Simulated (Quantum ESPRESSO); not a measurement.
# SrVO3 (Pm-3m) in Quantum ESPRESSO: single point with LDA

Aim: the single point of SrVO3 with LDA.

Everything below comes from runs of Quantum ESPRESSO 7.5. Logs are shortened: lines on timing, memory, paths and dates and some standing lists are left out, and cuts for length are marked.

### Step 1. Starting point

It takes space group Pm-3m (No. 221, cubic). The conventional cell has a = 3.837 Å, b = 3.837 Å, c = 3.837 Å, α = 90.00°, β = 90.00°, γ = 90.00°. Sr (site symmetry m-3m) has 12 O at 2.71 Å as nearest neighbours. Around V (site symmetry m-3m) lie 6 O at 1.92 Å. O (site symmetry 4/mmm) is surrounded by 2 V at 1.92 Å.

The cell was built by a generator and isn't the measured one.

### Step 2. Single point, LDA

pw.in

```
&CONTROL
  calculation = 'scf'
  prefix = 'pwscf'
  outdir = './tmp'
  pseudo_dir = './pseudo'
  tprnfor = .true.
  tstress = .true.
  disk_io = 'nowf'
/
&SYSTEM
  ibrav = 0
  nat = 5
  ntyp = 3
  ecutwfc = 84
  nbnd = 29
  occupations = 'smearing'
  smearing = 'gaussian'
  degauss = 0.00734986
/
&ELECTRONS
  conv_thr = 1d-09
  electron_maxstep = 120
  mixing_beta = 0.5
/
ATOMIC_SPECIES
Sr    87.6200 Sr.upf
V     50.9415 V.upf
O     15.9990 O.upf
CELL_PARAMETERS angstrom
   3.8367000000    0.0000000000    0.0000000000
   0.0000000000    3.8367000000    0.0000000000
   0.0000000000    0.0000000000    3.8367000000
ATOMIC_POSITIONS crystal
Sr     0.0000000000    0.0000000000    0.0000000000
V      0.5000000000    0.5000000000    0.5000000000
O      0.5000000000    0.5000000000    0.0000000000
O      0.5000000000    0.0000000000    0.5000000000
O      0.0000000000    0.5000000000    0.5000000000
K_POINTS automatic
6 6 6 0 0 0
```

Potentials or basis: PseudoDojo 0.4.1 SR LDA standard.

On the command line:

```console
OMP_NUM_THREADS=1 pw.x -in pw.in > pw.out
```

pw.out:

```text
This program is part of the open-source Quantum ESPRESSO suite
     for quantum simulation of materials; please cite
[... 9 lines left out ...]
     --------------------
     sticks:   dense  smooth     PW     G-vecs:    dense   smooth      PW
     Sum        1405    1405    421                39607    39607    6235

     Using Slab Decomposition

     bravais-lattice index     =            0
     lattice parameter (alat)  =       7.2503  a.u.
     unit-cell volume          =     381.1274 (a.u.)^3
     number of atoms/cell      =            5
     number of atomic types    =            3
     number of electrons       =        41.00
     number of Kohn-Sham states=           29
     kinetic-energy cutoff     =      84.0000  Ry
     charge density cutoff     =     336.0000  Ry
     scf convergence threshold =      1.0E-09
     mixing beta               =       0.5000
     number of iterations used =            8  plain     mixing
     Exchange-correlation= SLA  PW   NOGX NOGC
                           (   1   4   0   0   0   0   0)

     celldm(1)=   7.250312  celldm(2)=   0.000000  celldm(3)=   0.000000
     celldm(4)=   0.000000  celldm(5)=   0.000000  celldm(6)=   0.000000

     crystal axes: (cart. coord. in units of alat)
               a(1) = (   1.000000   0.000000   0.000000 )
               a(2) = (   0.000000   1.000000   0.000000 )
               a(3) = (   0.000000   0.000000   1.000000 )

     reciprocal axes: (cart. coord. in units 2 pi/alat)
               b(1) = (  1.000000  0.000000  0.000000 )
               b(2) = (  0.000000  1.000000  0.000000 )
               b(3) = (  0.000000  0.000000  1.000000 )

     PseudoPot. # 1 for Sr read from file:
     Sr.upf
     Pseudo is Norm-conserving + core correction, Zval = 10.0
     Generated using ONCVPSP code by D. R. Hamann
     Using radial grid of 1812 points,  6 beta functions with:
                l(1) =   0
                l(2) =   0
                l(3) =   1
                l(4) =   1
                l(5) =   2
                l(6) =   2

     PseudoPot. # 2 for V  read from file:
     V.upf
     Pseudo is Norm-conserving + core correction, Zval = 13.0
     Generated using ONCVPSP code by D. R. Hamann
     Using radial grid of 1518 points,  6 beta functions with:
                l(1) =   0
                l(2) =   0
                l(3) =   1
                l(4) =   1
                l(5) =   2
                l(6) =   2

     PseudoPot. # 3 for O  read from file:
     O.upf
     Pseudo is Norm-conserving + core correction, Zval =  6.0
     Generated using ONCVPSP code by D. R. Hamann
     Using radial grid of  926 points,  5 beta functions with:
                l(1) =   0
                l(2) =   0
                l(3) =   1
                l(4) =   1
                l(5) =   2

     atomic species   valence    mass     pseudopotential
     Sr               10.00    87.62000     Sr( 1.00)
     V                13.00    50.94150     V ( 1.00)
     O                 6.00    15.99900     O ( 1.00)

     48 Sym. Ops., with inversion, found

   Cartesian axes

     site n.     atom                  positions (alat units)
         1        Sr     tau(   1) = (   0.0000000   0.0000000   0.0000000  )
         2        V      tau(   2) = (   0.5000000   0.5000000   0.5000000  )
         3        O      tau(   3) = (   0.5000000   0.5000000   0.0000000  )
         4        O      tau(   4) = (   0.5000000   0.0000000   0.5000000  )
         5        O      tau(   5) = (   0.0000000   0.5000000   0.5000000  )

     number of k points=    20  Gaussian smearing, width (Ry)=  0.0073
                       cart. coord. in units 2pi/alat
        k(    1) = (   0.0000000   0.0000000   0.0000000), wk =   0.0092593
        k(    2) = (   0.0000000   0.0000000   0.1666667), wk =   0.0555556
        k(    3) = (   0.0000000   0.0000000   0.3333333), wk =   0.0555556
        k(    4) = (   0.0000000   0.0000000  -0.5000000), wk =   0.0277778
        k(    5) = (   0.0000000   0.1666667   0.1666667), wk =   0.1111111
        k(    6) = (   0.0000000   0.1666667   0.3333333), wk =   0.2222222
[... 12 lines left out ...]
        k(   19) = (   0.3333333  -0.5000000  -0.5000000), wk =   0.0555556
        k(   20) = (  -0.5000000  -0.5000000  -0.5000000), wk =   0.0092593

     Dense  grid:    39607 G-vectors     FFT dimensions: (  45,  45,  45)

     Initial potential from superposition of free atoms

     starting charge      40.9920, renormalised to      41.0000
     Starting wfcs are   27 randomized atomic wfcs +    2 random wfcs

     Self-consistent Calculation

     iteration #  1     ecut=    84.00 Ry     beta= 0.50
     Davidson diagonalization with overlap
     ethr =  1.00E-02,  avg # of iterations =  5.7

     total energy              =    -315.01869059 Ry
     estimated scf accuracy    <       1.61505872 Ry

     iteration #  2     ecut=    84.00 Ry     beta= 0.50
     Davidson diagonalization with overlap
     ethr =  3.94E-03,  avg # of iterations =  2.1

     total energy              =    -314.13960652 Ry
     estimated scf accuracy    <       9.30840268 Ry

     iteration #  3     ecut=    84.00 Ry     beta= 0.50
     Davidson diagonalization with overlap
     ethr =  3.94E-03,  avg # of iterations =  2.0

     total energy              =    -315.72610911 Ry
     estimated scf accuracy    <       0.35963528 Ry

     iteration #  4     ecut=    84.00 Ry     beta= 0.50
     Davidson diagonalization with overlap
     ethr =  8.77E-04,  avg # of iterations =  1.1

     total energy              =    -315.67915437 Ry
     estimated scf accuracy    <       0.14635933 Ry

     iteration #  5     ecut=    84.00 Ry     beta= 0.50
     Davidson diagonalization with overlap
     ethr =  3.57E-04,  avg # of iterations =  2.2

     total energy              =    -315.70884579 Ry
     estimated scf accuracy    <       0.00708164 Ry

     iteration #  6     ecut=    84.00 Ry     beta= 0.50
     Davidson diagonalization with overlap
     c_bands:  1 eigenvalues not converged
     ethr =  1.73E-05,  avg # of iterations =  5.8

     total energy              =    -315.70909972 Ry
     estimated scf accuracy    <       0.00099655 Ry

     iteration #  7     ecut=    84.00 Ry     beta= 0.50
     Davidson diagonalization with overlap
     ethr =  2.43E-06,  avg # of iterations =  3.5

     total energy              =    -315.70927403 Ry
     estimated scf accuracy    <       0.00001288 Ry

     iteration #  8     ecut=    84.00 Ry     beta= 0.50
     Davidson diagonalization with overlap
     ethr =  3.14E-08,  avg # of iterations =  3.0

     total energy              =    -315.70926938 Ry
     estimated scf accuracy    <       0.00002033 Ry

     iteration #  9     ecut=    84.00 Ry     beta= 0.50
     Davidson diagonalization with overlap
     ethr =  3.14E-08,  avg # of iterations =  2.1

     total energy              =    -315.70927291 Ry
     estimated scf accuracy    <       0.00000022 Ry

     iteration # 10     ecut=    84.00 Ry     beta= 0.50
     Davidson diagonalization with overlap
     ethr =  5.40E-10,  avg # of iterations =  2.6

     total energy              =    -315.70927297 Ry
     estimated scf accuracy    <       0.00000003 Ry

     iteration # 11     ecut=    84.00 Ry     beta= 0.50
     Davidson diagonalization with overlap
     ethr =  7.02E-11,  avg # of iterations =  2.0

     total energy              =    -315.70927297 Ry
     estimated scf accuracy    <          1.1E-09 Ry

     iteration # 12     ecut=    84.00 Ry     beta= 0.50
     Davidson diagonalization with overlap
     ethr =  2.58E-12,  avg # of iterations =  2.6

     total energy              =    -315.70927297 Ry
     estimated scf accuracy    <          1.5E-09 Ry

     iteration # 13     ecut=    84.00 Ry     beta= 0.50
     Davidson diagonalization with overlap
     ethr =  2.58E-12,  avg # of iterations =  1.6

     End of self-consistent calculation

          k = 0.0000 0.0000 0.0000 (  4945 PWs)   bands (ev):

   -52.9346 -27.1164 -27.1164 -27.1164 -22.0132  -7.1806  -5.9472  -5.9472
    -4.0596  -4.0596  -4.0596   7.0430   7.0430   7.0430   8.9868   8.9868
     8.9868   9.8377   9.8377   9.8377  11.2853  11.2853  11.2853  13.6057
    13.6057  15.7030  15.7030  16.8417  18.8183

          k = 0.0000 0.0000 0.1667 (  4965 PWs)   bands (ev):

   -52.9344 -27.1256 -27.1159 -27.1159 -22.0046  -7.2003  -5.9857  -5.9348
    -4.0430  -4.0430  -3.8522   6.6523   7.0250   7.0250   8.5712   8.5712
     8.7333   9.0555   9.6463   9.6463  11.3167  11.9360  11.9360  13.6136
    14.4053  16.1795  16.2068  17.4909  19.1299

          k = 0.0000 0.0000 0.3333 (  4977 PWs)   bands (ev):

   -52.9340 -27.1440 -27.1150 -27.1150 -21.9872  -7.3217  -5.9098  -5.8864
    -4.0094  -4.0094  -3.5157   5.8740   6.9995   6.9995   7.9334   7.9334
     8.0304   8.2940   9.4554   9.4554  11.3810  12.8712  12.8712  13.6235
    15.4923  17.2158  17.2888  18.6324  19.1277

          k = 0.0000 0.0000-0.5000 (  4950 PWs)   bands (ev):

   -52.9339 -27.1531 -27.1146 -27.1146 -21.9786  -7.4058  -5.8973  -5.7778
    -3.9923  -3.9923  -3.3743   5.4866   6.9995   6.9995   7.6436   7.6601
     7.6601   8.0991   9.3830   9.3830  11.4139  13.2728  13.2728  13.6271
    15.9214  17.7384  17.9433  18.5683  20.0986

          k = 0.0000 0.1667 0.1667 (  4959 PWs)   bands (ev):
[... 13 lines left out ...]
          k = 0.0000 0.1667-0.5000 (  4954 PWs)   bands (ev):

   -52.9337 -27.1523 -27.1235 -27.1142 -21.9725  -7.2465  -5.9223  -5.8898
    -3.9732  -3.8780  -3.4510   5.4627   6.4769   6.7404   7.0192   7.5149
     8.0867   8.9024   8.9430   9.0446  11.9920  13.2660  13.2769  14.1366
    16.3207  17.9839  18.4105  18.9541  19.4721

          k = 0.0000 0.3333 0.3333 (  4957 PWs)   bands (ev):

   -52.9335 -27.1422 -27.1416 -27.1137 -21.9671  -6.9358  -6.2147  -5.8860
    -3.9534  -3.7010  -3.6145   5.5876   6.0561   6.0848   7.0287   7.4341
     8.3545   8.5338   8.6940   9.7521  12.8182  12.9162  13.1966  14.4855
    16.8395  18.0126  18.9025  18.9509  19.6935

          k = 0.0000 0.3333-0.5000 (  4964 PWs)   bands (ev):

   -52.9333 -27.1508 -27.1412 -27.1133 -21.9604  -6.8341  -6.1729  -5.9836
    -3.9344  -3.6831  -3.5662   5.3736   5.5954   5.9811   7.0706   7.2387
     8.3511   8.4507   8.6254   9.8880  12.8687  13.2569  13.4426  14.5563
    17.2962  18.4963  18.7618  19.7127  19.7710

          k = 0.0000-0.5000-0.5000 (  4972 PWs)   bands (ev):

   -52.9331 -27.1500 -27.1500 -27.1129 -21.9543  -6.3872  -6.2851  -6.2851
    -3.9148  -3.5965  -3.5965   5.2038   5.2749   5.6784   7.1068   7.1068
     8.1094   8.6299   8.6299  10.1408  13.2540  13.2540  13.6142  14.6470
    17.7940  18.4852  18.7721  20.2161  20.2163

          k = 0.1667 0.1667 0.1667 (  4950 PWs)   bands (ev):

   -52.9340 -27.1250 -27.1243 -27.1243 -21.9891  -7.1089  -6.0051  -6.0051
    -3.9675  -3.9675  -3.7030   6.2436   6.8209   6.8209   7.7405   7.7405
     8.2174   9.2667   9.2667   9.2719  12.1641  12.2801  12.2801  14.8548
    14.8548  16.9807  16.9807  18.0040  19.3543

          k = 0.1667 0.1667 0.3333 (  4974 PWs)   bands (ev):

   -52.9337 -27.1426 -27.1237 -27.1234 -21.9740  -7.0672  -6.0335  -5.9118
    -4.0511  -3.8315  -3.5798   5.7622   6.4578   6.8303   7.0085   7.1563
     8.0341   9.0640   9.1134   9.2539  12.3016  12.9268  12.9488  14.8441
    16.0540  17.7346  17.9310  18.6472  19.5769

          k = 0.1667 0.1667-0.5000 (  4968 PWs)   bands (ev):

   -52.9335 -27.1516 -27.1231 -27.1229 -21.9664  -7.0891  -5.9812  -5.8612
    -4.0973  -3.7495  -3.5482   5.4454   6.3277   6.6541   6.8877   6.8943
     8.1133   8.9140   9.0505   9.1514  12.3352  13.2858  13.3189  14.8304
    16.5234  18.2551  18.3737  19.3997  19.4957

          k = 0.1667 0.3333 0.3333 (  4953 PWs)   bands (ev):

   -52.9333 -27.1416 -27.1411 -27.1226 -21.9608  -6.8020  -6.1269  -5.8793
    -4.0715  -3.8308  -3.6105   5.5825   6.0923   6.1680   6.7308   7.0463
     7.5000   9.0133   9.1563   9.7619  12.9559  13.0371  13.2522  15.3860
    16.8316  18.2043  18.6299  18.6900  19.3782

          k = 0.1667 0.3333-0.5000 (  4958 PWs)   bands (ev):

   -52.9331 -27.1502 -27.1407 -27.1221 -21.9542  -6.6840  -6.1114  -5.9022
    -4.1054  -3.7199  -3.7112   5.3717   5.7724   5.9936   6.8027   6.8148
     7.4900   9.0629   9.0722   9.9016  13.0256  13.3503  13.4966  15.4453
    17.2993  18.5885  18.6905  18.9986  19.3594

          k = 0.1667-0.5000-0.5000 (  4948 PWs)   bands (ev):

   -52.9329 -27.1495 -27.1495 -27.1217 -21.9481  -6.2360  -6.1807  -6.1807
    -4.0437  -3.7665  -3.7665   5.2055   5.5407   5.6830   6.8138   6.8138
     7.3092   9.1218   9.1218  10.1638  13.3740  13.3740  13.6709  15.5397
    17.7944  18.2404  19.0474  19.2968  19.2968

          k = 0.3333 0.3333 0.3333 (  4941 PWs)   bands (ev):

   -52.9329 -27.1405 -27.1401 -27.1401 -21.9482  -6.5011  -5.9160  -5.9160
    -4.1251  -4.1251  -3.7470   5.5388   6.1110   6.1110   6.3147   6.6034
     6.6034   9.5758   9.5758   9.8930  13.3344  13.3804  13.3804  16.7991
    16.7991  18.2428  18.3763  18.3763  19.6827

          k = 0.3333 0.3333-0.5000 (  4940 PWs)   bands (ev):

   -52.9328 -27.1490 -27.1398 -27.1396 -21.9419  -6.3095  -5.9834  -5.7810
    -4.3015  -4.0094  -3.9371   5.3181   5.9668   6.0582   6.1246   6.4410
     6.6541   9.6431   9.7792  10.0029  13.4230  13.5957  13.6207  16.7679
    17.3887  18.2353  18.2495  18.2715  19.5254

          k = 0.3333-0.5000-0.5000 (  4896 PWs)   bands (ev):

   -52.9326 -27.1485 -27.1485 -27.1392 -21.9357  -5.9189  -5.9189  -5.9117
    -4.2862  -4.1562  -4.1562   5.1457   5.6922   6.0658   6.0930   6.4567
     6.4567   9.8904   9.8904  10.2107  13.6670  13.6670  13.7916  16.9864
    17.7952  17.8260  18.0297  18.0297  19.8047

          k =-0.5000-0.5000-0.5000 (  4896 PWs)   bands (ev):

   -52.9324 -27.1479 -27.1479 -27.1479 -21.9295  -5.7365  -5.7365  -5.7365
    -4.4008  -4.4008  -4.4008   4.9868   5.6968   5.6968   6.3263   6.3263
     6.3263  10.2345  10.2345  10.2345  13.8563  13.8563  13.8563  17.4705
    17.4705  17.4705  17.7955  17.7955  20.7991

     the Fermi energy is    12.2120 ev

!    total energy              =    -315.70927297 Ry
     estimated scf accuracy    <          1.9E-10 Ry
     smearing contrib. (-TS)   =      -0.00080919 Ry
     internal energy E=F+TS    =    -315.70846378 Ry

     The total energy is F=E-TS. E is the sum of the following terms:
     one-electron contribution =     -92.44058219 Ry
     hartree contribution      =      69.66681124 Ry
     xc contribution           =     -64.17306547 Ry
     ewald contribution        =    -228.76162736 Ry

     convergence has been achieved in  13 iterations

     Forces acting on atoms (cartesian axes, Ry/au):

     atom    1 type  1   force =     0.00000000    0.00000000    0.00000000
     atom    2 type  2   force =     0.00000000    0.00000000    0.00000000
     atom    3 type  3   force =     0.00000000    0.00000000    0.00000000
     atom    4 type  3   force =     0.00000000    0.00000000    0.00000000
     atom    5 type  3   force =     0.00000000    0.00000000    0.00000000

     Total force =     0.000000     Total SCF correction =     0.000000

     Computing stress (Cartesian axis) and pressure

          total   stress  (Ry/bohr**3)                   (kbar)     P=     -102.48
  -0.00069663   0.00000000   0.00000000         -102.48        0.00        0.00
   0.00000000  -0.00069663   0.00000000            0.00     -102.48        0.00
   0.00000000   0.00000000  -0.00069663            0.00        0.00     -102.48

=------------------------------------------------------------------------------=
   JOB DONE.
=------------------------------------------------------------------------------=
```

It took 49 s on 1 thread of AMD EPYC 7R43 (Zen 3), shared host; peak memory 0.11 GiB.

What came out:

- Free energy: -4295.4435 eV
- Pressure: -10.2 GPa
- Band gap on the k mesh: none (metal or under the smearing width)

Levels at points of the mesh, in eV from the Fermi level:
```csv
k point,band 16,band 17,band 18,band 19,band 20,band 21,band 22,band 23,band 24,band 25
"(0.00, 0.00, 0.00)",-3.23,-3.23,-2.37,-2.37,-2.37,-0.93,-0.93,-0.93,1.39,1.39
"(0.00, 0.00, -0.50)",-4.55,-4.55,-4.11,-2.83,-2.83,-0.80,1.06,1.06,1.42,3.71
"(0.00, -0.50, -0.50)",-5.11,-4.10,-3.58,-3.58,-2.07,1.04,1.04,1.40,2.44,5.58
"(-0.50, -0.50, -0.50)",-5.89,-5.89,-1.98,-1.98,-1.98,1.64,1.64,1.64,5.26,5.26
```

Caveat: an odd number of electrons without spin polarisation forces a metal; a magnetic or distorted state may lie lower; the run has no spin polarisation; semilocal functionals often make such compounds metallic where correlation or magnetic order opens a gap, which also shifts bond lengths. With open d or f shells a metallic result of LDA can be an artefact of self-interaction; +U or a hybrid may open a gap.
